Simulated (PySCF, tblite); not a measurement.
# C5H10BrNSi2: geometry, infrared bands and NMR shifts

Aim: predict the infrared bands and NMR shifts of C5H10BrNSi2 (`CCC#C[Si@]1(Br)CN[SiH2]1`).

Computed with tblite 0.8.0 and PySCF 2.14.0, with density-fitted response routines of our own, on a single molecule in the gas phase. Atoms are numbered from 0 throughout.

## Step 1: The starting structure

19 atoms, charge 0, multiplicity 1; geometry from: force field or distance geometry start.

Bonds of the start (Å): C0–C1 1.55, C1–C2 1.48, C2–C3 1.20, C3–Si4 1.80, Si4–Br5 2.22, Si4–C6 1.84, C6–N7 1.47, N7–Si8 1.78, Si8–Si4 2.21, C0–H9 1.10, C0–H10 1.12, C0–H11 1.11, C1–H12 1.07, C1–H13 1.11, C6–H14 1.09, C6–H15 1.09, N7–H16 1.03, Si8–H17 1.45, Si8–H18 1.46.

## Step 2: Optimising the geometry with GFN2-xTB

What the job is given:

```
{"job": {"kind": "relax", "xc": "GFN2-xTB", "basis": "xTB"}, "charge": 0, "multiplicity": 1}
C      3.832500     0.088900    -0.139100
C      2.675300     1.089800    -0.378600
C      1.388400     0.453400    -0.029900
C      0.319700    -0.028300     0.242300
Si    -1.253900    -0.791400     0.688700
Br    -1.177600    -2.640900     1.917200
C     -2.498700    -0.706100    -0.661800
N     -3.528600    -0.780500     0.388100
Si    -2.843800     0.669600     1.156800
H      4.604500     0.600100     0.461800
H      4.188000    -0.171800    -1.163700
H      3.467900    -0.795000     0.431800
H      2.649600     1.351100    -1.420700
H      2.888100     1.973900     0.260300
H     -2.543100    -1.589500    -1.304600
H     -2.566000     0.216300    -1.238500
H     -3.489100    -1.620400     0.987600
H     -3.151300     0.864600     2.559200
H     -2.971700     1.825300     0.266000
```

Launch:

```sh
OMP_NUM_THREADS=1 python probes_run.py task.json out
```

This one command runs all jobs of the session in turn.

The log of the run:

```text
step      E/eV     max force
  0    -711.55972    2.824
  1    -711.92112    2.179
  2    -712.13740    4.776
  3    -712.27278    4.359
  4    -712.46698    1.160
  5    -712.59231    0.777
  6    -712.70627    1.112
  7    -712.80170    0.787
  8    -712.89244    0.676
  9    -712.97505    0.568
 10    -713.04657    0.548
 11    -713.09835    0.511
 12    -713.13738    0.568
 13    -713.17357    0.569
 14    -713.21817    0.545
 15    -713.26950    0.685
 16    -713.31688    0.584
 17    -713.35713    0.488
 18    -713.39907    0.574
 19    -713.45328    0.688
 20    -713.44753    1.996
 21    -713.53936    0.763
 22    -713.59805    0.660
 23    -713.63654    1.577
 24    -713.68238    0.506
 25    -713.70829    0.428
 26    -713.74276    0.904
 27    -713.75791    0.283
 28    -713.76619    0.228
 29    -713.78807    0.369
 30    -713.79314    0.261
 31    -713.80677    0.285
 32    -713.81391    0.243
 33    -713.82096    0.198
 34    -713.82767    0.241
 35    -713.83671    0.238
 36    -713.84674    0.264
 37    -713.85727    0.312
 38    -713.86595    0.229
 39    -713.87182    0.205
 40    -713.87654    0.304
 41    -713.88181    0.219
 42    -713.88841    0.279
 43    -713.89598    0.210
 44    -713.90145    0.166
 45    -713.90509    0.163
 46    -713.90952    0.163
 47    -713.91430    0.198
 48    -713.91874    0.186
 49    -713.92229    0.137
 50    -713.92596    0.141
 51    -713.93061    0.220
 52    -713.93638    0.220
 53    -713.94055    0.150
 54    -713.94321    0.158
 55    -713.94542    0.193
 56    -713.94828    0.208
 57    -713.95110    0.154
 58    -713.95334    0.098
 59    -713.95466    0.113
 60    -713.95605    0.101
 61    -713.95774    0.137
 62    -713.95973    0.126
 63    -713.96135    0.096
 64    -713.96266    0.090
 65    -713.96385    0.098
 66    -713.96524    0.107
 67    -713.96671    0.121
 68    -713.96816    0.131
 69    -713.96965    0.126
 70    -713.97141    0.108
 71    -713.97284    0.075
 72    -713.97379    0.070
 73    -713.97496    0.077
 74    -713.97600    0.080
 75    -713.97704    0.070
 76    -713.97788    0.068
 77    -713.97859    0.079
 78    -713.97930    0.076
 79    -713.97997    0.102
 80    -713.98083    0.095
 81    -713.98175    0.074
 82    -713.98256    0.065
 83    -713.98310    0.067
 84    -713.98387    0.064
 85    -713.98466    0.102
 86    -713.98547    0.100
 87    -713.98614    0.076
 88    -713.98674    0.080
 89    -713.98739    0.104
 90    -713.98812    0.108
 91    -713.98871    0.060
 92    -713.98901    0.040
 93    -713.98924    0.041
 94    -713.98960    0.077
 95    -713.99012    0.093
 96    -713.99073    0.077
 97    -713.99125    0.052
 98    -713.99169    0.052
 99    -713.99214    0.066
100    -713.99257    0.070
101    -713.99285    0.052
102    -713.99298    0.029
103    -713.99307    0.025
104    -713.99317    0.022
105    -713.99334    0.071
106    -713.99354    0.056
107    -713.99376    0.035
108    -713.99391    0.032
109    -713.99400    0.025
110    -713.99409    0.022
111    -713.99417    0.018
112    -713.99424    0.016
113    -713.99429    0.019
114    -713.99435    0.018
115    -713.99441    0.020
116    -713.99450    0.025
117    -713.99461    0.022
118    -713.99473    0.022
119    -713.99483    0.021
120    -713.99488    0.018
121    -713.99493    0.018
122    -713.99498    0.020
123    -713.99504    0.021
124    -713.99508    0.018
125    -713.99513    0.017
126    -713.99518    0.018
127    -713.99524    0.015
128    -713.99531    0.017
129    -713.99537    0.019
130    -713.99542    0.024
131    -713.99548    0.022
132    -713.99553    0.016
133    -713.99557    0.014
134    -713.99560    0.009
```

Along the way: (not every step is listed)

| step | energy from step 0 (eV) | largest force (eV/Å) |
| --- | --- | --- |
| 0 | 0.0000 | 2.8240 |
| 1 | -0.3614 | 2.1789 |
| 2 | -0.5777 | 4.7759 |
| 3 | -0.7131 | 4.3592 |
| 4 | -0.9073 | 1.1597 |
| 5 | -1.0326 | 0.7770 |
| 6 | -1.1466 | 1.1118 |
| 7 | -1.2420 | 0.7867 |
| 8 | -1.3327 | 0.6763 |
| 20 | -1.8878 | 1.9958 |
| 32 | -2.2542 | 0.2431 |
| 44 | -2.3417 | 0.1657 |
| 56 | -2.3886 | 0.2077 |
| 68 | -2.4084 | 0.1307 |
| 80 | -2.4211 | 0.0945 |
| 92 | -2.4293 | 0.0401 |
| 104 | -2.4334 | 0.0225 |
| 116 | -2.4348 | 0.0255 |
| 128 | -2.4356 | 0.0166 |
| 129 | -2.4357 | 0.0193 |
| 130 | -2.4357 | 0.0235 |
| 131 | -2.4358 | 0.0219 |
| 132 | -2.4358 | 0.0160 |
| 133 | -2.4359 | 0.0138 |
| 134 | -2.4359 | 0.0093 |

Distances of close pairs at the start and the end, largest changes first:

| bond | before (Å) | after (Å) | change (Å) |
| --- | --- | --- | --- |
| Si4–Si8 | 2.209 | 2.324 | +0.114 |
| Si4–C6 | 1.839 | 1.928 | +0.090 |
| N7–Si8 | 1.778 | 1.716 | -0.062 |
| Si4–Br5 | 2.222 | 2.267 | +0.045 |
| C3–Si4 | 1.805 | 1.843 | +0.038 |
| C1–C2 | 1.477 | 1.447 | -0.031 |
| C0–H10 | 1.115 | 1.088 | -0.028 |
| N7–H16 | 1.033 | 1.006 | -0.027 |

The next job starts from the end point, and lists it.

## Step 3: Vibrational analysis with GFN2-xTB

What the job is given:

```
{"job": {"kind": "ir", "xc": "GFN2-xTB", "basis": "xTB"}, "charge": 0, "multiplicity": 1}
C      3.870656     0.072884    -0.261635
C      2.770715     1.123732    -0.423292
C      1.485915     0.597214    -0.017179
C      0.425207     0.125678     0.312510
Si    -1.157968    -0.587438     0.930573
Br    -0.494635    -2.470948     2.003721
C     -2.363355    -1.028976    -0.508139
N     -3.466360    -0.204857    -0.023892
Si    -3.127163     0.506188     1.500848
H      4.830281     0.487918    -0.561848
H      3.657860    -0.797442    -0.878264
H      3.937514    -0.250648     0.774685
H      2.709938     1.444505    -1.467538
H      2.998683     2.001366     0.189336
H     -2.650429    -2.083035    -0.582690
H     -2.035484    -0.708386    -1.501266
H     -4.318606    -0.211186    -0.558627
H     -3.949233     0.021010     2.615353
H     -3.133339     1.971669     1.480211
```

The log of the run:

```text
mode    cm-1     km/mol
  1       7.2      0.01
  2      33.5      1.03
  3      58.8      0.03
  4      67.8      4.17
  5      93.5      5.12
  6     130.2     10.74
  7     138.0      2.68
  8     178.2     11.31
  9     228.9     34.28
 10     245.4     13.60
 11     263.3      6.77
 12     325.1      2.18
 13     341.7      0.54
 14     428.4     31.47
 15     448.5     10.15
 16     455.7     90.97
 17     492.4     77.83
 18     526.5      9.16
 19     602.1    198.93
 20     637.8    310.12
 21     711.3     28.77
 22     758.8     47.39
 23     801.5    279.90
 24     807.7     12.87
 25     868.4    152.48
 26     968.1      1.02
 27    1067.5      0.35
 28    1074.5     26.29
 29    1077.5      6.07
 30    1118.3      2.34
 31    1131.5     10.80
 32    1168.3     33.34
 33    1222.3      0.14
 34    1310.2      3.63
 35    1327.6     31.59
 36    1410.4      1.62
 37    1444.6      1.26
 38    1492.7      4.30
 39    1496.8      3.25
 40    1500.0      3.90
 41    2186.9    467.44
 42    2216.1    273.60
 43    2301.3    249.10
 44    2893.2     70.42
 45    2928.4     41.09
 46    2941.4     21.50
 47    2956.4     28.86
 48    3035.8     53.07
 49    3041.2     30.74
 50    3045.7     17.95
 51    3474.9     13.15
```

Which atoms move in the most intense modes:

| cm⁻¹ | km/mol | atoms |
| --- | --- | --- |
| 456 | 91.0 | C2 28 %, Si4 20 %, H16 16 % |
| 602 | 198.9 | Si4 38 %, C1 17 %, C6 13 % |
| 638 | 310.1 | H18 36 %, H17 36 %, Si8 14 % |
| 802 | 279.9 | H17 43 %, H18 41 % |
| 868 | 152.5 | N7 40 %, Si8 31 % |
| 2187 | 467.4 | H17 71 %, H18 25 % |
| 2216 | 273.6 | H18 72 %, H17 26 % |
| 2301 | 249.1 | C2 53 %, C3 46 % |

## Step 4: Nuclear shieldings: PBE0/pcSseg-1

Same as in step 3 but for these lines:

```diff
@@ -1,2 +1,2 @@
-{"job": {"kind": "ir", "xc": "GFN2-xTB", "basis": "xTB"}, "charge": 0, "multiplicity": 1}
+{"job": {"kind": "nmr", "xc": "PBE0", "basis": "pcSseg-1"}, "charge": 0, "multiplicity": 1}
 C      3.870656     0.072884    -0.261635
```

Level: GIAO PBE0/pcSseg-1 NMR shielding, non-relativistic, gas phase.

The log of the run:

```text
coarse grid: 75896 points
cycle   1  E = -3403.1920568511  dE = -1.747e-01  |g| = 8.566e-01  |ddm| = 4.414e+00
cycle   2  E = -3403.1613824222  dE =  3.067e-02  |g| = 7.283e-01  |ddm| = 1.419e+00
cycle   3  E = -3403.2599905856  dE = -9.861e-02  |g| = 2.455e-01  |ddm| = 1.013e+00
cycle   4  E = -3403.2723336013  dE = -1.234e-02  |g| = 6.894e-02  |ddm| = 2.797e-01
cycle   5  E = -3403.2732549889  dE = -9.214e-04  |g| = 3.212e-02  |ddm| = 8.734e-02
cycle   6  E = -3403.2734917829  dE = -2.368e-04  |g| = 9.830e-03  |ddm| = 3.036e-02
cycle   7  E = -3403.2735144199  dE = -2.264e-05  |g| = 1.157e-03  |ddm| = 9.918e-03
cycle   8  E = -3403.2735146843  dE = -2.645e-07  |g| = 3.419e-04  |ddm| = 1.806e-03
final grid: 157680 points
cycle   9  E = -3403.2735874160  dE = -2.946e-08  |g| = 4.117e-04  |ddm| = 2.514e-03
cycle  10  E = -3403.2735873667  dE =  4.922e-08  |g| = 6.096e-04  |ddm| = 9.849e-04
cycle  11  E = -3403.2735874485  dE = -8.182e-08  |g| = 1.572e-04  |ddm| = 5.859e-04
cycle  12  E = -3403.2735874545  dE = -5.935e-09  |g| = 1.556e-05  |ddm| = 1.253e-04
cycle  13  E = -3403.2735874546  dE = -6.730e-11  |g| = 5.078e-06  |ddm| = 2.495e-05
converged SCF energy = -3403.2735874546

GIAO shielding tensors (ppm)
atom      isotropic    diamagn.    paramagn.     s11        s22        s33       span
  0 C      170.986     245.673     -74.687    159.380    167.007    186.571     27.191
  1 C      170.019     250.157     -80.138    159.685    168.590    181.781     22.096
  2 C       62.314     275.439    -213.125    -32.983    -24.466    244.390    277.373
  3 C      100.407     257.874    -157.467      9.979     24.752    266.490    256.511
  4 Si     339.519     880.396    -540.877    286.495    355.956    376.106     89.611
  5 Br    2530.402    3126.061    -595.659   2282.475   2487.336   2821.396    538.921
  6 C      128.101     254.519    -126.418     99.152    123.648    161.501     62.349
  7 N      251.193     323.279     -72.086    203.494    232.153    317.933    114.439
  8 Si     364.310     879.109    -514.799    289.320    347.294    456.316    166.996
  9 H       30.593      25.646       4.947     25.956     27.555     38.268     12.312
 10 H       30.359      29.765       0.594     26.617     29.046     35.414      8.797
 11 H       30.299      28.983       1.317     26.365     29.211     35.322      8.957
 12 H       29.266      30.782      -1.516     23.878     28.313     35.608     11.730
 13 H       29.234      29.230       0.004     24.051     28.298     35.353     11.301
 14 H       27.902      31.881      -3.979     24.072     27.549     32.085      8.014
 15 H       27.839      34.542      -6.703     23.883     27.304     32.330      8.447
 16 H       31.879      29.423       2.456     21.759     29.294     44.585     22.826
 17 H       26.001      27.625      -1.624     23.163     23.413     31.429      8.266
 18 H       26.049      28.794      -2.745     23.023     23.603     31.521      8.498
```

Wall time 71 s (1 thread of Arm Neoverse V1, shared host); peak memory 1.1 GiB.

Shifts follow as δ = σ(reference) − σ, with reference shieldings (ppm) from runs at the same level and on the same kind of geometry: 1H TMS 31.72, 13C TMS 186.9, 29Si TMS 349.2, 15N NH3 267.7, 79Br HBr 2622. The references are single molecules in the gas phase, so shifts against H2O, NH3, PH3, H3PO4 or CFCl3 are not on the usual liquid scales and can be off by tens of ppm. Atoms listed in one row are averaged.

| atoms | environment | σ (ppm) | δ (ppm) | δ scaled to CDCl3 |
| --- | --- | --- | --- | --- |
| C2 | alkyne carbon | 62.3 | 124.6 | 119.7 |
| C3 | alkyne carbon | 100.4 | 86.5 | 82.5 |
| C6 | sp3 CH2 bonded to N and Si | 128.1 | 58.8 | 55.5 |
| C1 | propargylic sp3 CH2 | 170.0 | 16.9 | 14.6 |
| C0 | methyl carbon | 171.0 | 15.9 | 13.6 |
| H17 | hydrogen on a silicon bonded to N, Si, in a 4-membered ring | 26.00 | 5.72 | – |
| H18 | hydrogen on a silicon bonded to N, Si, in a 4-membered ring | 26.05 | 5.67 | – |
| H15 | hydrogen on an sp3 CH2 bonded to N and Si | 27.84 | 3.88 | 3.76 |
| H14 | hydrogen on an sp3 CH2 bonded to N and Si | 27.90 | 3.81 | 3.70 |
| H13 | hydrogen on a propargylic sp3 CH2 | 29.23 | 2.48 | 2.45 |
| H12 | hydrogen on a propargylic sp3 CH2 | 29.27 | 2.45 | 2.42 |
| H9, H10, H11 | hydrogen on a methyl carbon | 30.42 | 1.30 | 1.33 |
| H16 | hydrogen on a nitrogen bonded to C, Si, in a 4-membered ring | 31.88 | -0.16 | – |
| Si4 | silicon bonded to 2 C, Br, Si, in a 4-membered ring | 339.5 | 9.6 | – |
| Si8 | silicon bonded to N, Si, 2 H, in a 4-membered ring | 364.3 | -15.2 | – |
| Br5 | bromine bonded to Si | 2530 | 92 | – |
| N7 | nitrogen bonded to C, Si, H, in a 4-membered ring | 251.2 | 16.5 | – |

The scaled column applies a straight-line fit of computed shieldings to shifts measured in CDCl3, with any fitted terms for Cl, Br or S neighbours (root-mean-square error 0.16 ppm for H, 1.9 ppm for C).

The run also stored atomic charges by several schemes (e):

| atoms | Mulliken | IAO | Hirshfeld | ESP fit |
| --- | --- | --- | --- | --- |
| C0 | -0.28 | -0.41 | -0.11 | -0.24 |
| C1 | -0.22 | -0.27 | -0.05 | 0.21 |
| C2 | 0.02 | 0.02 | -0.01 | -0.16 |
| C3 | -0.43 | -0.38 | -0.19 | -0.11 |
| Si4 | 0.66 | 0.71 | 0.29 | 0.03 |
| Br5 | -0.39 | -0.26 | -0.14 | -0.14 |
| C6 | -0.25 | -0.41 | -0.12 | -0.02 |
| N7 | -0.67 | -0.67 | -0.25 | -0.65 |
| Si8 | 0.60 | 0.63 | 0.30 | 0.59 |

Mayer bond orders: C0–C1 1.06, C1–C2 1.10, C2–C3 2.49, C3–Si4 1.00, Si4–Br5 0.86, Si4–C6 0.84, C6–N7 0.94, N7–Si8 1.05, Si8–Si4 0.89.

Ring of atoms Si4, C6, N7, Si8: NICS(0) -2.8, NICS(1) -0.9, NICS(1)zz 2.8 ppm (means of both faces).

## Step 5: Outcome

```
                                                              quantity                                                value
                             strongest single infrared mode (GFN2-xTB)                                2187 cm⁻¹, 467 km/mol
                                          zero-point energy (GFN2-xTB)                                        85.0 kcal/mol
                                13C shifts against TMS (PBE0/pcSseg-1)                    124.6, 86.5, 58.8, 16.9, 15.9 ppm
1H shifts against TMS (PBE0/pcSseg-1, means over atoms taken as alike)  5.72, 5.67, 3.88, 3.81, 2.48, 2.45, 1.30, -0.16 ppm
                               29Si shifts against TMS (PBE0/pcSseg-1)                                       9.6, -15.2 ppm
                               79Br shifts against HBr (PBE0/pcSseg-1)                                               92 ppm
                                15N shifts against NH3 (PBE0/pcSseg-1)                                             16.5 ppm
```

**Reading.** Over 134 steps the energy fell by 2.436 eV; of the close pairs, Si4–Si8 changed most, 2.209 to 2.324 Å. All 51 modes are real, so the xTB geometry is a minimum. The strongest single mode, at 2187 cm⁻¹, moves mainly H17. GFN2-xTB is a fitted tight-binding method: band positions and strengths are rough. Its intensities can rank the bands wrongly. At PBE0/pcSseg-1: The widest tensor belongs to Br5: span 539 ppm, with a paramagnetic part of -596 ppm. Spin-orbit coupling is left out, which matters for shieldings and couplings at and beside the heavy atoms.
